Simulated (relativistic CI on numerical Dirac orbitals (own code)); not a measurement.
# Fl III (Fl²⁺): levels and lines

The task is the spectrum of Fl²⁺: levels, purity of their labels, lifetimes and lines; further runs change one setting each.

The numbers are computed with relativistic CI on numerical Dirac orbitals (own code) version 4 (Dirac-Coulomb-Breit CI, KLI orbitals optimised for each configuration, model QED (radiative potential, 1s self-energy scaled to tabulated hydrogen-like ionisation energies), valence Slater integrals scaled by 0.85, P86 correlation energy added to each configuration), except any that are marked as measured or tabulated.

### 1 Starting point

```
ion                       : Fl²⁺ (Fl III)
nuclear charge            : 114
electrons                 : 112
isotope                   : A = 290
first configuration typed : [Rn] 5f14 6d10 7s2
```

The outer shells:

first configuration typed
```
[Rn] core
5f [↑↓][↑↓][↑↓][↑↓][↑↓][↑↓][↑↓]
6d [↑↓][↑↓][↑↓][↑↓][↑↓]
7s [↑↓]
```

### 2 The main run

Settings, as recorded:

```ini
atom Fl  Z=114  charge=2  electrons=112
nucleus A=290  rms_radius_fm=6.1036
hamiltonian dirac-coulomb  breit=on  qed=on  c_scale=1
orbitals kli  potential=per-configuration
slater_scale 0.85
correlation p86
mixing on
configurations
  [Rn] 5f14 6d10 7s2
  [Rn] 5f14 6d10 7s 7p
  [Rn] 5f14 6d10 7s 7d
  [Rn] 5f14 6d9 7s2 7p
  [Rn] 5f14 6d9 6f 7s2
  [Rn] 5f14 6d10 7s 8s
  [Rn] 5f14 6d10 7s 8p
  [Rn] 5f14 6d9 7s2 8s
  [Rn] 5f14 6d10 6f 7s
  [Rn] 5f14 6d10 7s 9s
  [Rn] 5f14 6d10 7p2
  [Rn] 5f14 6d9 7p3
  [Rn] 5f14 6d9 6f 7p2
  [Rn] 5f14 6d10 7d2
  [Rn] 5f14 6d9 7p 7d2
  [Rn] 5f14 6d9 6f 7d2
end
```

The run is started by

```
python run_levels.py task.json out
```

One command runs all members of the session, one after another, from task.json.

From the run's result record (rounded, not every field):

```text
status: converged
levels [i, E_cm, J2, conf, term, w_term, jj, w_jj, g, tau_s]:
  - [0, 0, 0, "6d10 7s2", "1S", 0.9878, "closed", 0.9878, "-", "-"]
  - [1, 64315.375, 0, "6d10 7s 7p", "3P*", 0.9899, "7s 7p1/2", 0.9899, "-", "-"]
  - [2, 71182.649, 2, "6d10 7s 7p", "3P*", 0.7803, "7s 7p1/2", 0.9349, 1.391, 5.115e-09]
  - [3, 82424.277, 4, "6d9 7s2 7p", "3P*", 0.5595, "6d5/2^5 7p1/2", 0.9655, 1.328, "-"]
  - [4, 85910.889, 6, "6d9 7s2 7p", "3F*", 0.4719, "6d5/2^5 7p1/2", 0.9959, 1.105, "-"]
  - [5, 114720.19, 4, "6d9 7s2 7p", "3F*", 0.7222, "6d3/2^3 6d5/2^6 7p1/2", 0.8668, 0.8346, 0.001708]
  - [6, 118282.52, 4, "6d10 7s 7p", "3P*", 0.8281, "7s 7p3/2", 0.8281, 1.398, 0.0008269]
  - [7, 121674.93, 2, "6d9 7s2 7p", "3D*", 0.3267, "6d3/2^3 6d5/2^6 7p1/2", 0.6608, 0.9661, 5.575e-08]
  - [8, 129142.74, 2, "6d10 7s 7p", "1P*", 0.4128, "7s 7p3/2", 0.4201, 1.079, 3.772e-10]
  - [9, 135512.36, 8, "6d9 7s2 7p", "3F*", 0.9879, "6d5/2^5 7p3/2", 0.9879, 1.25, 0.0007234]
  - [10, 138698.8, 4, "6d9 7s2 7p", "1D*", 0.5008, "6d5/2^5 7p3/2", 0.946, 1.204, 0.0006369]
  - [11, 140745.34, 6, "6d9 7s2 7p", "3D*", 0.7166, "6d5/2^5 7p3/2", 0.9888, 1.242, 0.000561]
  - [12, 145663.13, 2, "6d9 7s2 7p", "1P*", 0.6173, "6d5/2^5 7p3/2", 0.6297, 1.084, 6.422e-11]
  - [13, 165568.15, 0, "6d9 7s2 7p", "3P*", 0.985, "6d3/2^3 6d5/2^6 7p3/2", 0.985, "-", 0.0004922]
  - [14, 167212.47, 0, "6d10 7p2", "3P", 0.7371, "7p1/2^2", 0.9775, "-", 1.859e-10]
  - [15, 169484.59, 6, "6d9 7s2 7p", "3F*", 0.5044, "6d3/2^3 6d5/2^6 7p3/2", 0.987, 1.069, 0.0004177]
  - [16, 170061.69, 2, "6d9 7s2 7p", "3D*", 0.4637, "6d3/2^3 6d5/2^6 7p3/2", 0.9698, 0.9758, 7.165e-10]
  - [17, 172238.4, 4, "6d9 7s2 7p", "3D*", 0.5447, "6d3/2^3 6d5/2^6 7p3/2", 0.9857, 1.068, 0.0004326]
  - [18, 172367.89, 2, "6d10 7s 8s", "3S", 0.9943, "7s 8s", 0.9943, 1.999, 3.633e-10]
  - [19, 176185.72, 0, "6d10 7s 8s", "1S", 0.988, "7s 8s", 0.988, "-", 7.788e-10]
  - [20, 188423.72, 4, "6d10 7s 7d", "1D", 0.6595, "7s 7d3/2", 0.8191, 1.049, 4.571e-10]
  - [21, 188717.27, 2, "6d10 7s 7d", "3D", 0.9958, "7s 7d3/2", 0.9958, 0.5019, 2.029e-10]
  - [22, 189812.6, 4, "6d10 7s 7d", "3D", 0.7088, "7s 7d5/2", 0.8211, 1.126, 3.32e-10]
  - [23, 190636.15, 6, "6d10 7s 7d", "3D", 0.8531, "7s 7d5/2", 0.8531, 1.334, 3.549e-10]
  - [24, 193027.57, 0, "6d10 7s 8p", "3P*", 0.9997, "7s 8p1/2", 0.9997, "-", 6.815e-09]
  - [25, 193749.21, 2, "6d10 7s 8p", "3P*", 0.7462, "7s 8p1/2", 0.9848, 1.376, 6.53e-09]
  - [26, 194889.5, 6, "6d9 7s2 8s", "3D", 0.8531, "6d5/2^5 8s", 0.8531, 1.334, 3.878e-10]
  - [27, 195204.85, 4, "6d9 7s2 8s", "1D", 0.5597, "6d5/2^5 8s", 0.9548, 1.07, 3.895e-10]
  - [28, 204738.45, 4, "6d10 7s 8p", "3P*", 0.9988, "7s 8p3/2", 0.9988, 1.501, 2.154e-09]
  - [29, 206896.75, 2, "6d10 7s 8p", "1P*", 0.7233, "7s 8p3/2", 0.9695, 1.127, 5.08e-10]
  - [30, 208217.12, 2, "6d10 7p2", "3P", 0.9814, "7p1/2 7p3/2", 0.9814, 1.506, 1.18e-10]
  - [31, 213102.8, 8, "6d10 7s 6f", "3F*", 0.9875, "7s 6f7/2", 0.9875, 1.25, 4.789e-09]
  - [32, 213331.53, 6, "6d10 7s 6f", "3F*", 0.9781, "7s 6f7/2", 0.5224, 1.083, 4.043e-09]
  - [33, 213507.36, 4, "6d10 7s 6f", "3F*", 0.9897, "7s 6f5/2", 0.9897, 0.6664, 3.577e-09]
  - [34, 214610.22, 4, "6d10 7p2", "1D", 0.5139, "7p1/2 7p3/2", 0.8977, 1.194, 1.057e-10]
  - [35, 215124.12, 6, "6d10 7s 6f", "1F*", 0.9853, "7s 6f5/2", 0.5253, 1.001, 3.103e-09]
  - [36, 221784.92, 2, "6d10 7s 9s", "3S", 0.9905, "7s 9s", 0.9905, 1.997, 6.278e-10]
  - [37, 222954.17, 0, "6d10 7s 9s", "1S", 0.9922, "7s 9s", 0.9922, "-", 2.375e-09]
  - [38, 226594.85, 2, "6d9 7s2 8s", "3D", 0.9988, "6d3/2^3 6d5/2^6 8s", 0.9988, 0.498, 3.625e-10]
  - [39, 227015.43, 4, "6d9 7s2 8s", "3D", 0.5833, "6d3/2^3 6d5/2^6 8s", 0.998, 1.097, 3.812e-10]
  - [40, 232038.01, 0, "6d9 7s2 6f", "3P*", 0.9869, "6d5/2^5 6f5/2", 0.9869, "-", 5.637e-07]
  - [41, 232732.94, 2, "6d9 7s2 6f", "3P*", 0.7616, "6d5/2^5 6f5/2", 0.8625, 1.275, 3.034e-09]
  - [42, 233250.35, 12, "6d9 7s2 6f", "3H*", 0.9889, "6d5/2^5 6f7/2", 0.9889, 1.167, 2.826e-05]
  - [43, 233314.96, 4, "6d9 7s2 6f", "3P*", 0.4265, "6d5/2^5 6f7/2", 0.832, 1.263, 5.433e-06]
  - [44, 233945.91, 10, "6d9 7s2 6f", "1H*", 0.5205, "6d5/2^5 6f5/2", 0.9367, 1.016, 1.278e-05]
  - "... 17 more rows left out ..."
lines, the strongest and those to the lowest levels [upper, lower, type, S_au, A_per_s, branching]:
  - [3, 2, "M1", 0.188, 1.441, "-"]
  - [5, 1, "E2", 9.311, 67.85, 0.1159]
  - [5, 2, "M1", 0.1674, 74.51, 0.1273]
  - [6, 1, "E2", 17.76, 182.1, 0.1506]
  - [6, 2, "M1", 1.3, 732.8, 0.6059]
  - [6, 2, "E2", 49.37, 256.3, 0.212]
  - [8, 0, "E1", 1.823, 2.651e+09, 1]
  - [10, 1, "E2", 0.6864, 35.01, 0.02229]
  - [10, 2, "M1", 0.03059, 50.78, 0.03234]
  - [10, 2, "E2", 1.169, 36.72, 0.02339]
  - [12, 0, "E1", 7.46, 1.557e+10, 1]
  - [13, 2, "M1", 0.005355, 121.4, 0.05978]
  - [15, 2, "E2", 1.6, 235, 0.09817]
  - [17, 1, "E2", 0.1424, 46.69, 0.02019]
  - [17, 2, "M1", 0.009821, 54.68, 0.02365]
  - [20, 2, "E1", 2.454, 1.603e+09, 0.7325]
  - [21, 1, "E1", 2.46, 3.199e+09, 0.649]
  - [22, 2, "E1", 2.887, 1.953e+09, 0.6484]
  - [23, 6, "E1", 16.36, 1.793e+09, 0.6363]
  - [30, 1, "E1", 1.932, 3.888e+09, 0.4589]
  - [30, 2, "E1", 1.398, 2.429e+09, 0.2866]
  - [34, 2, "E1", 4.446, 5.316e+09, 0.5619]
  - [51, 0, "E1", 2.964, 2.785e+10, 0.9983]
  - [52, 6, "E1", 4.137, 4.998e+09, 0.3599]
  - [52, 7, "E1", 2.635, 2.964e+09, 0.2134]
  - [52, 8, "E1", 3.692, 3.525e+09, 0.2538]
  - [60, 0, "E1", 3.038, 4.128e+10, 0.9986]
  - [61, 8, "E1", 1.424, 8.449e+09, 0.4544]
n_levels_all: 1515
total_energy [Ha]: -49577.228588
configurations [conf, odd, states, E_av_cm, breit_Ha, qed_Ha, corr_Ha]:
  - ["6d10 7s2", 0, 1, 2350.54, 85.68, 60.74, -8.564]
  - ["6d10 7s 7p", 1, 12, 107833, 85.67, 60.74, -8.551]
  - ["6d10 7s 7d", 0, 20, 190634, 85.67, 60.74, -8.537]
  - ["6d9 7s2 7p", 1, 60, 135070, 85.68, 60.74, -8.545]
  - ["6d9 7s2 6f", 1, 140, 249991, 85.67, 60.74, -8.529]
  - ["6d10 7s 8s", 0, 4, 173600, 85.67, 60.74, -8.538]
  - ["6d10 7s 8p", 1, 12, 201461, 85.67, 60.74, -8.536]
  - ["6d9 7s2 8s", 0, 20, 207445, 85.68, 60.74, -8.531]
  - ["6d10 7s 6f", 1, 28, 214831, 85.67, 60.74, -8.536]
  - ["6d10 7s 9s", 0, 4, 222026, 85.67, 60.74, -8.53]
  - ["6d10 7p2", 0, 15, 228996, 85.67, 60.74, -8.541]
  - ["6d9 7p3", 1, 200, 384036, 85.68, 60.74, -8.528]
  - ["6d9 6f 7p2", 1, 2100, 499360, 85.67, 60.74, -8.515]
  - ["6d10 7d2", 0, 45, 402869, 85.67, 60.74, -8.522]
  - "... 2 more rows left out ..."
radial 6d10 7s 7p [Ha, bohr]: {"<r^1>(7s)": 2.0812, "<r^2>(7s)": 4.8391, "<r^4>(7s)": 34.127, "<r^-3>(7p)": 41.735, "<r^1>(7p)": 2.8779, "<r^2>(7p)": 9.3919, "<r^4>(7p)": 136.18, "G1(7s,7p)": 0.18745, "zeta(7p)": 0.15304}
ionisation_energy [eV]: 34.8429
```

It took 2.9 s on 1 thread of Arm Neoverse V2, shared host.

The same levels in spectroscopic notation (° marks odd parity):

```tsv
level	energy (cm⁻¹)	LS purity (%)	jj purity (%)	radiative lifetime (s)
7s2 1S0	0.0	99	99	-
7s 7p 3P°0	64315	99	99	-
7s 7p 3P°1	71183	78	93	5.1e-09
6d9 7s2 7p [6d5/2^5 7p1/2] J=2°	82424	56	97	-
6d9 7s2 7p [6d5/2^5 7p1/2] J=3°	85911	47	100	-
6d9 7s2 7p 3F°2	114720	72	87	0.0017
7s 7p 3P°2	118283	83	83	0.00083
6d9 7s2 7p [6d3/2^3 6d5/2^6 7p1/2] J=1°	121675	33	66	5.6e-08
7s 7p 1P°1 + 6d9 7s2 7p 3P°	129143	41	42	3.8e-10
6d9 7s2 7p 3F°4	135512	99	99	0.00072
6d9 7s2 7p [6d5/2^5 7p3/2] J=2°	138699	50	95	0.00064
6d9 7s2 7p [6d5/2^5 7p3/2] J=3°	140745	72	99	0.00056
6d9 7s2 7p 1P°1	145663	62	63	6.4e-11
6d9 7s2 7p 3P°0	165568	98	98	0.00049
```

Where the configurations lie:

```tsv
configuration	levels among the lowest 60	parity	lowest (cm⁻¹)	highest (cm⁻¹)
7s2	1	even	0.0	0.0
7s 7p	4	odd	64315	129143
6d9 7s2 7p	12	odd	82424	172238
7p2	4	even	167212	262204
7s 8s	2	even	172368	176186
7s 7d	4	even	188424	190636
7s 8p	4	odd	193028	206897
6d9 7s2 8s	4	even	194890	227015
7s 6f	4	odd	213103	215124
```

The strongest allowed lines among the lowest 62 of 1515 levels, ranked by gA:

```tsv
upper	lower	wavelength (nm)	A (1/s)
6d9 7s2 6f [6d3/2^3 6d5/2^6 6f5/2] J=1°	7s2 1S0	36.77	4.13e+10
6d9 7s2 6f [6d5/2^5 6f7/2] J=1°	7s2 1S0	41.58	2.78e+10
6d9 7s2 7p 1P°1	7s2 1S0	68.65	1.56e+10
7p2 [7p1/2 7p3/2] J=2	7s 7p 3P°1	69.72	5.32e+09
7p2 [7p3/2^2] J=2	7s 7p 3P°2	69.48	5e+09
7p2 [7p3/2^2] J=2	7s 7p 1P°1 + 6d9 7s2 7p 3P°	75.15	3.52e+09
7p2 [7p3/2^2] J=2	6d9 7s2 7p [6d3/2^3 6d5/2^6 7p1/2] J=1°	71.16	2.96e+09
7s 7d 3D3	7s 7p 3P°2	138.2	1.79e+09
7p2 3P1	7s 7p 3P°0	69.49	3.89e+09
7s 7d 3D2	7s 7p 3P°1	84.30	1.95e+09
```

(Continued in part 2 of 2.)
